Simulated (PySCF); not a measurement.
**Ru₂H₆: triplet, from a ethane-like start**

Aim: relax Ru₂H₆ as a triplet from a ethane-like start, check by its vibrations whether the end is a minimum, and collect its spectrum and constants.

Program: PySCF 2.14.0. Level of theory: PBE0, basis Ru def2-TZVP with ECP28, H def2-TZVP, scalar-relativistic core potentials, no spin–orbit coupling, density fitting. These are calculated values, not measurements.

## 1. The starting structure

8 atoms, charge 0, spin multiplicity 3.

Bond lengths: Ru1–Ru2 2.500 Å, Ru1–H3 1.569 Å, Ru1–H4 1.569 Å, Ru1–H5 1.569 Å, Ru2–H6 1.569 Å, Ru2–H7 1.569 Å, Ru2–H8 1.569 Å. Angles: Ru2–Ru1–H3 109.9°, Ru2–Ru1–H4 109.9°, Ru2–Ru1–H5 109.9°, H3–Ru1–H4 109.1°, H3–Ru1–H5 109.1°, H4–Ru1–H5 109.1°, Ru1–Ru2–H6 109.9°, Ru1–Ru2–H7 109.9°, Ru1–Ru2–H8 109.9°, H6–Ru2–H7 109.1°, H6–Ru2–H8 109.1°, H7–Ru2–H8 109.1°.

Z-matrix (Å, degrees; charge 0 multiplicity 3):
```
Ru
Ru 1 2.5000
H  1 1.5694 2 109.89
H  1 1.5694 2 109.88 3 120.00
H  1 1.5694 2 109.88 3 -120.00
H  2 1.5694 1 109.88 3 -60.00
H  2 1.5694 1 109.89 3 180.00
H  2 1.5694 1 109.88 3 60.00
```

## 2. First SCF at the start

One driver script runs all steps and calls PySCF; scf.py shows how it sets up the SCF of each step. The optimiser is the driver's own. After this first run the driver tries any further starts and a stability analysis.

Contents of scf.py:

```python
from pyscf import gto, scf, dft
mol = gto.M(atom='''
Ru     0.000000     0.000000     1.250000
Ru     0.000000     0.000000    -1.250000
H      1.475800     0.000000     1.783800
H     -0.737900     1.278100     1.783800
H     -0.737900    -1.278100     1.783800
H      0.737900     1.278100    -1.783800
H     -1.475800     0.000000    -1.783800
H      0.737900    -1.278100    -1.783800''',
    basis={'Ru': 'def2-TZVP', 'H': 'def2-TZVP'},
    ecp={'Ru': 'def2-TZVP'},
    charge=0, spin=2)
mf = dft.UKS(mol, xc='PBE0')
mf.grids.atom_grid = (50, 194)
aux = {'Ru': 'def2-universal-JKFIT', 'H': 'def2-universal-JKFIT'}
mf = mf.density_fit(auxbasis=aux)
mf.conv_tol = 1e-08
mf.diis_space = 10
mf.max_cycle = 60
mf.init_guess = 'minao'
mf.verbose = 4
mf.kernel()
```

The run is started by

```sh
OMP_NUM_THREADS=4 python axn.py task.json out
```

What it wrote:

```text
init E= -177.1012559989
[... the frontier-level lines of each cycle are left out ...]
cycle= 1 E= -190.835458696208  delta_E= -13.7  |g|= 2.27  |ddm|= 4.09
cycle= 2 E= -171.550163508735  delta_E= 19.3  |g|= 4.72  |ddm|= 48.5
cycle= 3 E= -192.847078383111  delta_E= -21.3  |g|= 0.766  |ddm|= 48.5
cycle= 4 E= -193.176033357807  delta_E= -0.329  |g|= 0.291  |ddm|= 1.03
cycle= 5 E= -193.204134301187  delta_E= -0.0281  |g|= 0.115  |ddm|= 0.321
cycle= 6 E= -193.209188827236  delta_E= -0.00505  |g|= 0.0208  |ddm|= 0.0856
cycle= 7 E= -193.209889405117  delta_E= -0.000701  |g|= 0.0138  |ddm|= 0.0396
cycle= 8 E= -193.210311997432  delta_E= -0.000423  |g|= 0.00237  |ddm|= 0.0461
cycle= 9 E= -193.210343280352  delta_E= -3.13e-05  |g|= 0.00117  |ddm|= 0.0117
cycle= 10 E= -193.210351172581  delta_E= -7.89e-06  |g|= 0.000696  |ddm|= 0.00556
cycle= 11 E= -193.210354410595  delta_E= -3.24e-06  |g|= 0.000465  |ddm|= 0.00349
cycle= 12 E= -193.21035649397  delta_E= -2.08e-06  |g|= 0.000288  |ddm|= 0.00332
cycle= 13 E= -193.210357866325  delta_E= -1.37e-06  |g|= 0.000122  |ddm|= 0.00411
cycle= 14 E= -193.210357955948  delta_E= -8.96e-08  |g|= 0.000359  |ddm|= 0.00113
cycle= 15 E= -193.210358032692  delta_E= -7.67e-08  |g|= 6.36e-05  |ddm|= 0.00046
cycle= 16 E= -193.210358055956  delta_E= -2.33e-08  |g|= 1.38e-05  |ddm|= 0.000548
cycle= 17 E= -193.210358057272  delta_E= -1.32e-09  |g|= 7.82e-06  |ddm|= 8.9e-05
Extra cycle  E= -193.210358057677  delta_E= -4.05e-10  |g|= 9.8e-06  |ddm|= 3.99e-05
converged SCF energy = -193.210358057677  <S^2> = 2.1354808  2S+1 = 3.0890003
```

This step, with its further starts and checks, needed 24 s of wall time on 4 threads of Arm Neoverse V1, shared host.

The starts that the driver tried:

| start | energy (Eh) |
| --- | --- |
| the minimal-basis guess | -193.210358 |
| a thermally smeared density | -193.210127 |
| a smeared PBE density | -193.210358 |

The test of internal stability and the other starts found no lower solution of this spin.

## 3. Ethane-like start, triplet: relaxation

The program finds D3d symmetry in the start, which this walk keeps. The walk stops when the largest gradient is under 0.0003 Eh/bohr and the energy has settled too.

Changes to scf.py since step 2:

```diff
@@ -3,8 +3,8 @@
-Ru     0.000000     0.000000     1.250000
-Ru     0.000000     0.000000    -1.250000
-H      1.475800     0.000000     1.783800
-H     -0.737900     1.278100     1.783800
-H     -0.737900    -1.278100     1.783800
-H      0.737900     1.278100    -1.783800
-H     -1.475800     0.000000    -1.783800
-H      0.737900    -1.278100    -1.783800''',
+Ru    -0.000000     0.000000     1.250000
+Ru     0.000000    -0.000000    -1.250000
+H      1.475811     0.000000     1.783800
+H     -0.737906     1.278090     1.783800
+H     -0.737906    -1.278090     1.783800
+H      0.737906     1.278090    -1.783800
+H     -1.475811    -0.000000    -1.783800
+H      0.737906    -1.278090    -1.783800''',
@@ -21 +20,0 @@
-mf.init_guess = 'minao'
```

Steps of the walk:

| step | energy (Eh) | change (kJ/mol) | largest symmetric gradient (Eh/bohr) |
| --- | --- | --- | --- |
| 0 | -193.210358 | 0.00 | 0.03057 |
| 1 | -193.213260 | -7.62 | 0.02029 |
| 2 | -193.215324 | -13.04 | 0.00436 |
| 3 | -193.215387 | -13.20 | 0.00071 |
| 4 | -193.215413 | -13.27 | 0.00025 |
| 5 | -193.215438 | -13.34 | 0.00045 |
| 6 | -193.215439 | -13.34 | 0.00014 |

The walk took 25 s.

Positions (Å) and forces (eV/Å) along the way, with the part that breaks the symmetry left in:

```
step 0
Ru   0.000   0.000   1.250  -0.846   0.000  -1.572
Ru   0.000   0.000  -1.250   0.846   0.000   1.572
H    1.476   0.000   1.784  -0.021   0.000   0.076
H   -0.738   1.278   1.784   0.233   0.003   0.253
H   -0.738  -1.278   1.784   0.233  -0.003   0.253
H    0.738   1.278  -1.784  -0.233   0.003  -0.253
H   -1.476   0.000  -1.784   0.021   0.000  -0.076
H    0.738  -1.278  -1.784  -0.233  -0.003  -0.253
step 1
Ru   0.000   0.000   1.227  -0.881   0.000  -1.043
Ru   0.000   0.000  -1.227   0.881   0.000   1.043
H    1.463   0.000   1.796  -0.010   0.000   0.005
H   -0.732   1.267   1.796   0.229   0.030   0.192
H   -0.732  -1.267   1.796   0.229  -0.030   0.192
H    0.732   1.267  -1.796  -0.229   0.030  -0.192
H   -1.463   0.000  -1.796   0.010   0.000  -0.005
H    0.732  -1.267  -1.796  -0.229  -0.030  -0.192
step 3
Ru   0.000   0.000   1.188  -0.953   0.000   0.036
Ru   0.000   0.000  -1.188   0.952   0.000  -0.036
H    1.438   0.000   1.821   0.016   0.000  -0.124
H   -0.719   1.246   1.821   0.221   0.077   0.079
H   -0.719  -1.246   1.821   0.221  -0.077   0.079
H    0.719   1.246  -1.821  -0.221   0.077  -0.079
H   -1.438   0.000  -1.821  -0.016   0.000   0.124
H    0.719  -1.246  -1.821  -0.221  -0.077  -0.079
step 6
Ru   0.000   0.000   1.193  -0.940   0.000  -0.007
Ru   0.000   0.000  -1.193   0.940   0.000   0.007
H    1.431   0.000   1.840   0.043   0.000  -0.131
H   -0.715   1.239   1.840   0.204   0.100   0.069
H   -0.715  -1.239   1.840   0.204  -0.100   0.069
H    0.715   1.239  -1.840  -0.204   0.100  -0.069
H   -1.431   0.000  -1.840  -0.043   0.000   0.131
H    0.715  -1.239  -1.840  -0.204  -0.100  -0.069
```

End point (D3d, 6 steps, 13.3 kJ/mol gained): Ru–H 1.570 Å (×6), Ru–Ru 2.386 Å; H–Ru–H 104.2° (×6), H–Ru–Ru 114.3° (×6). A gradient of 0.0183 Eh/bohr that breaks the symmetry is left: this electronic state wants a lower symmetry.

## 4. Releasing the symmetry

The geometry is nudged along the force that breaks the symmetry.

The program finds C2h symmetry in the start, which may break. Threshold on the gradient: 0.0003 Eh/bohr, with a further test on the energy change.

Changes to scf.py since step 3:

```diff
@@ -3,8 +3,8 @@
-Ru    -0.000000     0.000000     1.250000
-Ru     0.000000    -0.000000    -1.250000
-H      1.475811     0.000000     1.783800
-H     -0.737906     1.278090     1.783800
-H     -0.737906    -1.278090     1.783800
-H      0.737906     1.278090    -1.783800
-H     -1.475811    -0.000000    -1.783800
-H      0.737906    -1.278090    -1.783800''',
+Ru    -0.050000     0.000000     1.192364
+Ru     0.050000    -0.000000    -1.192364
+H      1.434112     0.000000     1.829460
+H     -0.699486     1.246900     1.845033
+H     -0.699486    -1.246900     1.845033
+H      0.699486     1.246900    -1.845033
+H     -1.434112    -0.000000    -1.829460
+H      0.699486    -1.246900    -1.845033''',
```

Steps of the walk:

| step | energy (Eh) | change (kJ/mol) | largest gradient (Eh/bohr) |
| --- | --- | --- | --- |
| 0 | -193.217490 | 0.00 | 0.01175 |
| 1 | -193.220474 | -7.83 | 0.00673 |
| 2 | -193.223152 | -14.86 | 0.00461 |
| 3 | -193.223573 | -15.97 | 0.00269 |
| 4 | -193.224214 | -17.65 | 0.00318 |
| 5 | -193.224253 | -17.76 | 0.00212 |
| 6 | -193.224288 | -17.85 | 0.00043 |
| 7 | -193.224295 | -17.87 | 0.00026 |
| 8 | -193.224301 | -17.88 | 0.00034 |
| 9 | -193.224303 | -17.89 | 0.00024 |

The walk took 37 s.

Geometry (Å) and forces (eV/Å) at some steps:

```
step 0
Ru  -0.050   0.000   1.192   0.217   0.000  -0.117
Ru   0.050   0.000  -1.192  -0.217   0.000   0.117
H    1.434   0.000   1.829  -0.604   0.000  -0.412
H   -0.699   1.247   1.845  -0.007   0.316   0.205
H   -0.699  -1.247   1.845  -0.007  -0.316   0.205
H    0.699   1.247  -1.845   0.007   0.316  -0.205
H   -1.434   0.000  -1.829   0.604   0.000   0.412
H    0.699  -1.247  -1.845   0.007  -0.316  -0.205
step 1
Ru  -0.074   0.000   1.190  -0.008   0.000  -0.135
Ru   0.074   0.000  -1.190   0.007   0.000   0.135
H    1.399   0.000   1.796  -0.345   0.000  -0.317
H   -0.692   1.267   1.859   0.001   0.133   0.143
H   -0.692  -1.267   1.859   0.001  -0.133   0.143
H    0.692   1.267  -1.859  -0.001   0.133  -0.143
H   -1.399   0.000  -1.796   0.345   0.000   0.317
H    0.692  -1.267  -1.859  -0.001  -0.133  -0.143
step 5
Ru  -0.148   0.000   1.171   0.110   0.000  -0.037
Ru   0.148   0.000  -1.171  -0.110   0.000   0.037
H    1.354   0.000   1.611  -0.034   0.000  -0.023
H   -0.732   1.256   1.911  -0.027   0.030   0.011
H   -0.732  -1.256   1.911  -0.027  -0.030   0.011
H    0.732   1.256  -1.911   0.027   0.030  -0.011
H   -1.354   0.000  -1.611   0.034   0.000   0.023
H    0.732  -1.256  -1.911   0.027  -0.030  -0.011
step 9
Ru  -0.141   0.000   1.165  -0.007   0.000   0.012
Ru   0.141   0.000  -1.165   0.007   0.000  -0.012
H    1.364   0.000   1.588   0.000   0.000  -0.003
H   -0.742   1.256   1.900   0.006  -0.006  -0.006
H   -0.742  -1.256   1.900   0.006   0.006  -0.006
H    0.742   1.256  -1.900  -0.006  -0.006   0.006
H   -1.364   0.000  -1.588  -0.001   0.000   0.003
H    0.742  -1.256  -1.900  -0.006   0.006   0.006
```

It settles in C2h symmetry, 17.9 kJ/mol below the start, after 9 steps: Ru–H 1.563 Å (×2), Ru–H 1.575 Å (×4), Ru–Ru 2.348 Å; H–Ru–H 104.0° (×4), H–Ru–H 105.8° (×2), H–Ru–Ru 98.8° (×2), H–Ru–Ru 120.6° (×4).

## 5. Vibrations and properties at this point

The point is checked on the finer grid, and tightened if its gradient asks for it. The Hessian and the dipole derivatives come from central differences of analytic gradients, with steps of 0.02 bohr.

Changes to scf.py since step 4:

```diff
@@ -3,8 +3,8 @@
-Ru    -0.050000     0.000000     1.192364
-Ru     0.050000    -0.000000    -1.192364
-H      1.434112     0.000000     1.829460
-H     -0.699486     1.246900     1.845033
-H     -0.699486    -1.246900     1.845033
-H      0.699486     1.246900    -1.845033
-H     -1.434112    -0.000000    -1.829460
-H      0.699486    -1.246900    -1.845033''',
+Ru    -0.140961     0.000000     1.165153
+Ru     0.140961    -0.000000    -1.165153
+H      1.363969     0.000000     1.588065
+H     -0.741901     1.256045     1.898924
+H     -0.741901    -1.256045     1.898924
+H      0.741901     1.256045    -1.898924
+H     -1.363969    -0.000000    -1.588065
+H      0.741901    -1.256045    -1.898924''',
@@ -15 +15 @@
-mf.grids.atom_grid = (50, 194)
+mf.grids.atom_grid = (75, 302)
@@ -18 +18 @@
-mf.conv_tol = 1e-08
+mf.conv_tol = 1e-10
```

The driver hands on the density of the step before, so the log starts near convergence.

Log of the central SCF (cycles and frontier levels):

```text
init E= -193.224363683357
[... the frontier-level lines of each cycle are left out ...]
cycle= 1 E= -193.224363683358  delta_E= -1.08e-12  |g|= 1.44e-06  |ddm|= 2.73e-06
Extra cycle  E= -193.224363683354  delta_E= 3.92e-12  |g|= 3.44e-06  |ddm|= 3.56e-06
converged SCF energy = -193.224363683354  <S^2> = 2.0910333  2S+1 = 3.0600871
```

The whole step took 2.3 min.

Geometry: C2h; Ru–H 1.563 Å (×2), Ru–H 1.574 Å (×4), Ru–Ru 2.347 Å; H–Ru–H 104.0° (×4), H–Ru–H 105.9° (×2), H–Ru–Ru 98.8° (×2), H–Ru–Ru 120.6° (×4).

Harmonic modes (main isotopes):

| symmetry | ω (cm⁻¹) | IR (km/mol) | μ (u) |
| --- | --- | --- | --- |
| bg | 825i | 0.0 | 1.07 |
| au | 205i | 20.0 | 1.01 |
| bu | 143i | 94.2 | 1.02 |
| ag | 189 | 0.0 | 10.38 |
| au | 345 | 32.0 | 1.01 |
| bu | 532 | 115 | 1.03 |
| ag | 534 | 0.0 | 1.09 |
| ag | 585 | 0.0 | 1.07 |
| bu | 621 | 67.4 | 1.01 |
| bg | 686 | 0.0 | 1.01 |
| ag | 705 | 0.0 | 1.02 |
| au | 740 | 25.1 | 1.01 |
| bg | 2041 | 0.0 | 1.03 |
| au | 2078 | 136 | 1.02 |
| bu | 2104 | 194 | 1.02 |
| ag | 2108 | 0.0 | 1.02 |
| bu | 2170 | 83.2 | 1.02 |
| ag | 2175 | 0.0 | 1.02 |

μ is the mass of the mode for normalised Cartesian displacements, not the reduced mass of the usual diatomic formula.

With 3 modes imaginary (up to 825i cm⁻¹) this point is a saddle.

Properties at this point:

* Dipole moment: 0.00 D
* Highest occupied level: -6.19 eV
* Lowest empty level: -3.78 eV
* Rotational constants: 1.38, 0.05503, 0.05494 cm⁻¹
* Zero-point energy (real modes): 105.3 kJ/mol
* Principal polarisabilities: 69.5, 73.2, 137.2 bohr³
* Atomisation energy without zero-point energy: 1652 kJ/mol
* Principal traceless quadrupole moments about the centre of mass: -5.13, 2.09, 3.04 D Å
* Spin squared ⟨S²⟩: 2.091

Charges (e) and bond orders:

```json
{"atom": "Ru1", "Mulliken": "0.03", "Löwdin": "-0.10", "polar tensor": "0.58", "spin (Mulliken)": "1.11", "Mayer order to Ru1": "–"}
{"atom": "Ru2", "Mulliken": "0.03", "Löwdin": "-0.10", "polar tensor": "0.58", "spin (Mulliken)": "1.11", "Mayer order to Ru1": "1.50"}
{"atom": "H3", "Mulliken": "0.00", "Löwdin": "0.04", "polar tensor": "-0.14", "spin (Mulliken)": "-0.04", "Mayer order to Ru1": "0.97"}
{"atom": "H4,5", "Mulliken": "-0.01", "Löwdin": "0.03", "polar tensor": "-0.22", "spin (Mulliken)": "-0.04", "Mayer order to Ru1": "0.94"}
{"atom": "H6,8", "Mulliken": "-0.01", "Löwdin": "0.03", "polar tensor": "-0.22", "spin (Mulliken)": "-0.04", "Mayer order to Ru1": "0.04"}
{"atom": "H7", "Mulliken": "0.00", "Löwdin": "0.04", "polar tensor": "-0.14", "spin (Mulliken)": "-0.04", "Mayer order to Ru1": "0.02"}
```

Mulliken populations on Ru1 (outside its core potential): s 2.70, p 6.32, d 6.94, f 0.01.

(Part 1 of 2 ends here.)
